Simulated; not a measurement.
**BH (SMILES [BH]) at PBE-QIDH/def2-TZVPPD**

Aim: the electronic atomisation energy of BH at PBE-QIDH/def2-TZVPPD, from 3 runs. 

The calculation is run with an electronic-structure code.

36 further runs of the same task are left out: 36 set aside as unsound or not needed.

## 1. The molecule

BH: 2 atoms, total charge 0, spin state singlet. SMILES: `[BH]`. Geometry: the measured bond length.

Bond lengths: B1–H2 1.232 Å.

## 2. A single-point energy at PBE-QIDH/def2-TZVPPD

run.yaml

```yaml
crystal:
  periodic: [false, false, false]
  atoms:
    - {symbol: B, position_ang: [0.000000, 0.000000, 0.000000]}
    - {symbol: H, position_ang: [0.000000, 0.000000, 1.232400]}
basis:
  gaussian:
    orbitals: def2-TZVPPD.json
total_charge: 0
accuracy: high
hamiltonian:
  xc: {name: PBE-QIDH}
output: {orbitals: {seedname: orbitals}}
correlation:
  frozen_orbitals: {B: 1, H: 0}
```

The basis set def2-TZVPPD is read from a file made from the Basis Set Exchange's data (not shown).

The run is started by

```bash
$ dft run run.yaml --threads 1 --pin off --max-ram 3480MiB --events-out events.jsonl --progress --plain --runs-dir runs
```

Output:

```text
Warning: RAYON_NUM_THREADS=1 ignored (pool sized by the plan → 1); use --threads N
Functional definition: PBE-QIDH
  name "PBE-QIDH"
  parameter a = 3^(-1/3)
  parameter c = 1/3
  exchange = (1 - a)*pbe_x + a*exact_x
  correlation = (1 - c)*pbe_c + c*(mp2_os + mp2_ss)
691 factors; integrals over basis functions are off by at most 3.4e-9 eV
mean field evaluation 1: about -685.9638 eV, gradient 5.7e0 eV
mean field evaluation 2: about -685.9633 eV, gradient 5.7e0 eV
mean field evaluation 4: about -686.1516 eV, gradient 3.0e-1 eV
mean field evaluation 8: about -686.1525 eV, gradient 7.3e-4 eV
mean field evaluation 16: about -686.1525 eV, gradient 6.0e-8 eV
mean field -686.15252994 eV, -25.2156403845 hartree, gradient 6.0e-8 eV, S^2 0.000000; 0 other end points of the search recorded, 0 dependent functions left out; unrestricted orbitals would lower it
1 core orbitals not correlated: weight in the atoms' cores, before any rotation towards them, 1.000 or more for the frozen orbitals, at most 0.000 for the correlated occupied ones
reference -686.15253078 eV, -25.2156404152 hartree; 2, 2 occupied and 51, 51 virtual orbitals, 691 factors
second order -2.30794972 eV of doubles, -0.00000000 eV of singles
Total energy: -686.92184735 eV, -25.2439122778 hartree
```

Run time: 0.82 s. Hardware: 1 thread of Arm Neoverse V2, shared host.

## 3. The B atom at the same level

run.yaml

```yaml
crystal:
  periodic: [false, false, false]
  atoms:
    - {symbol: B, position_ang: [0.000000, 0.000000, 0.000000]}
basis:
  gaussian: {orbitals: def2-TZVPPD.json}
correlation: {frozen_orbitals: {B: 1}}
magnetization: {spin_polarized: true, initial_magnetization: 1}
accuracy: high
hamiltonian: {xc: {name: PBE-QIDH}}
```

The basis set def2-TZVPPD is read from a file made from the Basis Set Exchange's data (not shown).

Run the same way, it converges to -24.61341 Eh (log not shown).

## 4. The H atom at the same level

job.yaml

```yaml
crystal:
  periodic: [false, false, false]
  atoms:
    - symbol: H
      position_ang: [0.000000, 0.000000, 0.000000]
basis:
  gaussian:
    orbitals: def2-TZVPPD.json
magnetization:
  spin_polarized: true
  initial_magnetization: 1
hamiltonian:
  xc: {name: PBE-QIDH}
correlation:
  frozen_orbitals: {H: 0}
accuracy: high
```

The basis set def2-TZVPPD is read from a file made from the Basis Set Exchange's data (not shown).

Run the same way, it converges to -0.50179 Eh (log not shown).

## 5. Summary of results

At PBE-QIDH/def2-TZVPPD, 1 core orbital frozen:

```
                                     quantity         value
                       molecule: total energy  -25.24391 Eh
  molecule: HOMO energy (SCF part's orbitals)      -8.51 eV
  molecule: LUMO energy (SCF part's orbitals)      -0.30 eV
molecule: HOMO–LUMO gap (SCF part's orbitals)       8.21 eV
                         B atom: total energy  -24.61341 Eh
                                 B atom: ⟨S²⟩         0.757
                         H atom: total energy   -0.50179 Eh
                                 H atom: ⟨S²⟩         0.750
                electronic atomisation energy      3.502 eV
```

What this shows: Taking the molecule apart into free atoms costs 3.50 eV (81 kcal/mol), before zero-point energy and without spin-orbit coupling. The restricted solution (molecule) is unstable to spin breaking: an unrestricted one lies lower.
